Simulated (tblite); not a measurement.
# C3H5F3O (SMILES CC(F)(F)OCF): levels of theory compared

We compute a comparison of 3 runs (GFN2-xTB, GFN1-xTB, IPEA1-xTB) of C3H5F3O. 

The results are computed with tblite 0.8.0.

9 further runs of the same task are left out: 3 that didn't finish, 6 set aside as unsound or not needed.

## Step 1: The molecule

C3H5F3O: 12 atoms, total charge 0, spin state singlet. SMILES: `CC(F)(F)OCF`. The shape comes from a force field and isn't a relaxed structure. This is one conformer, not always the lowest.

Bond lengths: C1–C2 1.548 Å, C2–F3 1.358 Å, C2–F4 1.370 Å, C2–O5 1.442 Å, O5–C6 1.389 Å, C6–F7 1.332 Å, C1–H8 1.092 Å, C1–H9 1.093 Å, C1–H10 1.017 Å, C6–H11 1.138 Å, C6–H12 1.073 Å. Some angles: C1–C2–F3 109.3°, C1–C2–F4 111.2°, C1–C2–O5 112.9°, F3–C2–F4 108.3°, F3–C2–O5 106.2°, F4–C2–O5 108.7°, C2–O5–C6 112.7°, O5–C6–F7 108.1°, C2–C1–H8 109.9°, C2–C1–H9 110.2°.

## Step 2: A single-point energy at GFN2-xTB (run 1)

Input file molecule.xyz:

```xyz
12

C     -1.285100     0.816600    -0.403300
C     -0.704500    -0.405200     0.349500
F     -1.663400    -1.359800     0.464600
F     -0.289200    -0.059400     1.608800
O      0.395800    -1.023000    -0.348000
C      1.624300    -0.472500    -0.004700
F      1.656300     0.781400    -0.452500
H     -0.559000     1.632200    -0.405000
H     -1.530200     0.543800    -1.433400
H     -2.111200     1.118800     0.107000
H      2.439700    -1.010800    -0.588500
H      1.844400    -0.507300     1.044800
```

Input file calc.py:

```python
import json
import numpy as np
from ase.io import read
from tblite.ase import TBLite
from ase.units import kcal, mol as mol_
from ase.units import Debye

atoms = read("molecule.xyz")
start = atoms.get_positions()

atoms.calc = TBLite(method="GFN2-xTB")
print(f"Potential energy: {atoms.get_potential_energy() / (kcal / mol_):.6f} kcal/mol")
print(f"Dipole: {np.linalg.norm(atoms.get_dipole_moment()) / Debye:.4f} D")
for a, q in zip(atoms, atoms.get_charges()):
    print(f"{a.symbol}{a.index + 1} {q:+.4f}")
json.dump(dict(energy=atoms.get_potential_energy(), forces=atoms.get_forces().tolist(), dipole=atoms.get_dipole_moment().tolist(), charges=atoms.get_charges().tolist(),
               symbols=atoms.get_chemical_symbols(), start=start.tolist(), final=atoms.positions.tolist()), open("results.json", "w"))
```

Run with:

```bash
$ python calc.py
```

Log:

```text
------------------------------------------------------------
  cycle        total energy    energy error   density error
------------------------------------------------------------
      1     -26.97088746602  -2.7118911E+01   2.1494679E-01
      2     -27.22887184499  -2.5798438E-01   9.3922193E-02
      3     -27.23901373915  -1.0141894E-02   4.7051491E-02
      4     -27.24078729461  -1.7735555E-03   1.0945282E-02
      5     -27.24103395270  -2.4665809E-04   4.7959752E-03
      6     -27.24105056776  -1.6615059E-05   9.5250485E-04
      7     -27.24105151078  -9.4301664E-07   3.0185324E-04
      8     -27.24105159775  -8.6974016E-08   9.9636053E-05
      9     -27.24105160998  -1.2224508E-08   2.0727732E-05
     10     -27.24105161023  -2.5181279E-10   1.0149891E-05
------------------------------------------------------------

 total:                                   0.006 sec
Potential energy: -17094.017964 kcal/mol
Dipole: 1.3010 D
C1 -0.1438
C2 +0.4506
F3 -0.2058
F4 -0.2266
O5 -0.3089
C6 +0.2517
F7 -0.2320
H8 +0.0915
H9 +0.0872
H10 +0.0906
H11 +0.0757
H12 +0.0698
```

Wall time 0.85 s (1 thread of Arm Neoverse N1, shared host).

## Step 3: Energy and gradient at GFN1-xTB (run 2)

Input file run.py:

```python
# GFN1-xTB energy and gradient
import json
import numpy as np
from tblite.interface import Calculator

symbols = ["C", "C", "F", "F", "O", "C", "F", "H", "H", "H", "H", "H"]
numbers = np.array([6, 6, 9, 9, 8, 6, 9, 1, 1, 1, 1, 1])
positions = np.array([
    [-1.285100, 0.816600, -0.403300],
    [-0.704500, -0.405200, 0.349500],
    [-1.663400, -1.359800, 0.464600],
    [-0.289200, -0.059400, 1.608800],
    [0.395800, -1.023000, -0.348000],
    [1.624300, -0.472500, -0.004700],
    [1.656300, 0.781400, -0.452500],
    [-0.559000, 1.632200, -0.405000],
    [-1.530200, 0.543800, -1.433400],
    [-2.111200, 1.118800, 0.107000],
    [2.439700, -1.010800, -0.588500],
    [1.844400, -0.507300, 1.044800],
]) / 0.5291772  # angstrom to bohr

calc = Calculator("GFN1-xTB", numbers, positions, charge=0, uhf=0)
sp = calc.singlepoint()

print(f"E(total): {sp.get('energy'):.8f} Eh")
eps = np.atleast_2d(sp.get("orbital-energies")) * 27.211386
occ = np.atleast_2d(sp.get("orbital-occupations"))
filled = occ.sum(axis=0) if eps.shape[0] == 1 else occ[0]
homo = np.nonzero(filled > 0.5)[0].max()
print("  MO   occupation   energy/eV")
for i in range(max(0, homo - 4), min(eps.shape[1], homo + 5)):
    print(f"{i + 1:4d} {filled[i]:10.4f} {eps[0, i]:12.4f}")
mu = sp.get("dipole") * 2.541746
print(f"|mu|: {np.linalg.norm(mu):.4f} D, components " + " ".join(f"{c:.4f}" for c in mu))
q = sp.get("charges")
g = sp.get("gradient")
print("atom     charge      dE/dx        dE/dy        dE/dz   (Eh/bohr)")
for i, s in enumerate(symbols):
    print(f"{s:<2}{i + 1:<3} {q[i]:9.4f} {g[i, 0]:12.7f} {g[i, 1]:12.7f} {g[i, 2]:12.7f}")
print(f"gradient norm {np.linalg.norm(g):.6f} Eh/bohr")
out = {k: np.asarray(sp.get(k)).tolist() for k in ("energy", "gradient", "charges", "dipole", "orbital-energies", "orbital-occupations")}
out.update(symbols=symbols, positions=(positions * 0.529177210903).tolist())
json.dump(out, open("results.json", "w"))
```

Run with:

```bash
$ python run.py
```

Log:

```text
------------------------------------------------------------
  cycle        total energy    energy error   density error
------------------------------------------------------------
      1     -28.79677369207  -2.8935748E+01   5.9107257E-01
      2     -29.18086534407  -3.8409165E-01   2.9741743E-01
      3     -29.18546572669  -4.6003826E-03   1.4820266E-01
      4     -29.18562431492  -1.5858823E-04   1.4076880E-02
      5     -29.18603656713  -4.1225221E-04   3.2635631E-03
      6     -29.18605779816  -2.1231030E-05   1.2497201E-03
      7     -29.18605972699  -1.9288304E-06   5.8937021E-04
      8     -29.18606068006  -9.5307118E-07   1.8164866E-04
      9     -29.18606077279  -9.2724463E-08   2.6927740E-05
     10     -29.18606077488  -2.0911202E-09   1.0117689E-06
------------------------------------------------------------

 total:                                   0.008 sec
E(total): -29.18606077 Eh
  MO   occupation   energy/eV
  18     2.0000     -14.8349
  19     2.0000     -14.6979
  20     2.0000     -14.5556
  21     2.0000     -13.7989
  22     2.0000     -13.6016
  23     0.0000      -4.1210
  24     0.0000      -3.7538
  25     0.0000      -2.6874
  26     0.0000      -2.3424
|mu|: 1.3167 D, components 0.9011 0.9514 -0.1293
atom     charge      dE/dx        dE/dy        dE/dz   (Eh/bohr)
C 1     -0.1121   -0.0501576    0.0245650    0.0151256
C 2      0.6299   -0.0118413    0.0073938    0.0194861
F 3     -0.2504   -0.0110037   -0.0112306   -0.0026725
F 4     -0.2674    0.0102749    0.0047658    0.0159190
O 5     -0.4450    0.0195493   -0.0123569   -0.0243568
C 6      0.4241   -0.0154635    0.0318752    0.0329176
F 7     -0.2815   -0.0037470   -0.0277855    0.0010627
H 8      0.0705   -0.0008593    0.0044454    0.0007505
H 9      0.0693   -0.0020088    0.0015457   -0.0051893
H 10     0.0669    0.0483164   -0.0164849   -0.0263591
H 11     0.0474    0.0175243   -0.0037078   -0.0105348
H 12     0.0483   -0.0005838   -0.0030251   -0.0161490
gradient norm 0.113447 Eh/bohr
```

Run time: 0.2 s. Hardware: 1 thread of Arm Neoverse N1, shared host.

## Step 4: The charge distribution at IPEA1-xTB (run 3)

Input file calc.py:

```python
import json
import numpy as np
from tblite.interface import Calculator

symbols = ["C", "C", "F", "F", "O", "C", "F", "H", "H", "H", "H", "H"]
numbers = np.array([6, 6, 9, 9, 8, 6, 9, 1, 1, 1, 1, 1])
positions = np.array([  # bohr
    [-2.428487, 1.543150, -0.762127],
    [-1.331312, -0.765717, 0.660459],
    [-3.143370, -2.569650, 0.877967],
    [-0.546509, -0.112250, 3.040191],
    [0.747954, -1.933190, -0.657625],
    [3.069482, -0.892896, -0.008882],
    [3.129953, 1.476632, -0.855101],
    [-1.056357, 3.084411, -0.765339],
    [-2.891659, 1.027633, -2.708733],
    [-3.989590, 2.114226, 0.202201],
    [4.610365, -1.910135, -1.112104],
    [3.485411, -0.958658, 1.974386],
])

def run(charge, uhf):
    calculator = Calculator("IPEA1-xTB", numbers, positions, charge=charge, uhf=uhf)
    calculator.set("verbosity", 0)
    calculator.add("spin-polarization", 1.0)
    return calculator.singlepoint()

states = [[0, 0], [0, 2], [0, 4]]  # charge, unpaired electrons
runs = [run(q, n) for q, n in states]
e = np.array([x.get('energy') for x in runs])
for (q, n), x in zip(states, e):
    print(f"charge {q:+d}, {n} unpaired: E = {x:.8f} Eh, relative {(x - e[0]) * 627.5095:.4f} kcal/mol")
out = {k: np.asarray(runs[0].get(k)).tolist() for k in ("energy", "gradient", "charges", "dipole", "orbital-energies", "orbital-occupations")}
out.update(symbols=symbols, positions=(positions * 0.529177210903).tolist(), state_energies=e.tolist(), state_charges=[x.get("charges").tolist() for x in runs])
json.dump(out, open("results.json", "w"))
```

Run with:

```bash
$ python calc.py
```

Log:

```text
charge +0, 0 unpaired: E = -31.06340512 Eh, relative 0.0000 kcal/mol
charge +0, 2 unpaired: E = -30.81304726 Eh, relative 157.1019 kcal/mol
charge +0, 4 unpaired: E = -30.53420882 Eh, relative 332.0757 kcal/mol
```

Wall time 0.26 s (1 thread of Arm Neoverse N1, shared host).

Atomic charges (e):

```csv
atom,Mulliken
C1,-0.045
C2,+0.306
F3,-0.155
F4,-0.155
O5,-0.234
C6,+0.175
F7,-0.169
H8,+0.043
H9,+0.046
H10,+0.052
H11,+0.071
H12,+0.065
```

## Step 5: Overview of the runs

```csv
run,level,task,spin polarization,energy (Eh),dipole moment (D),largest force (eV/Å),wall time
1,GFN2-xTB,energy,–,-27.241051,1.30,2.838,0.85 s
2,GFN1-xTB,gradient,–,-29.186061,1.32,2.975,0.2 s
3,IPEA1-xTB,properties,1,-31.063405,1.39,3.958,0.26 s
```

## Step 6: What came out

| quantity | value |
| --- | --- |
| run 3: total energy | -31.06341 Eh |
| run 3: dipole moment | 1.39 D |
| run 3: HOMO energy | -13.29 eV |
| run 3: LUMO energy | -6.32 eV |
| run 3: HOMO–LUMO gap | 6.97 eV |
| run 3: largest force on an atom | 3.958 eV/Å |

What this shows: The dipole moment (its size) runs from 1.30 D (GFN2-xTB) to 1.39 D (IPEA1-xTB). Force-field and semi-empirical energies have zeros of their own, so their totals don't compare. All runs together took 1.3 s, the longest 0.85 s.
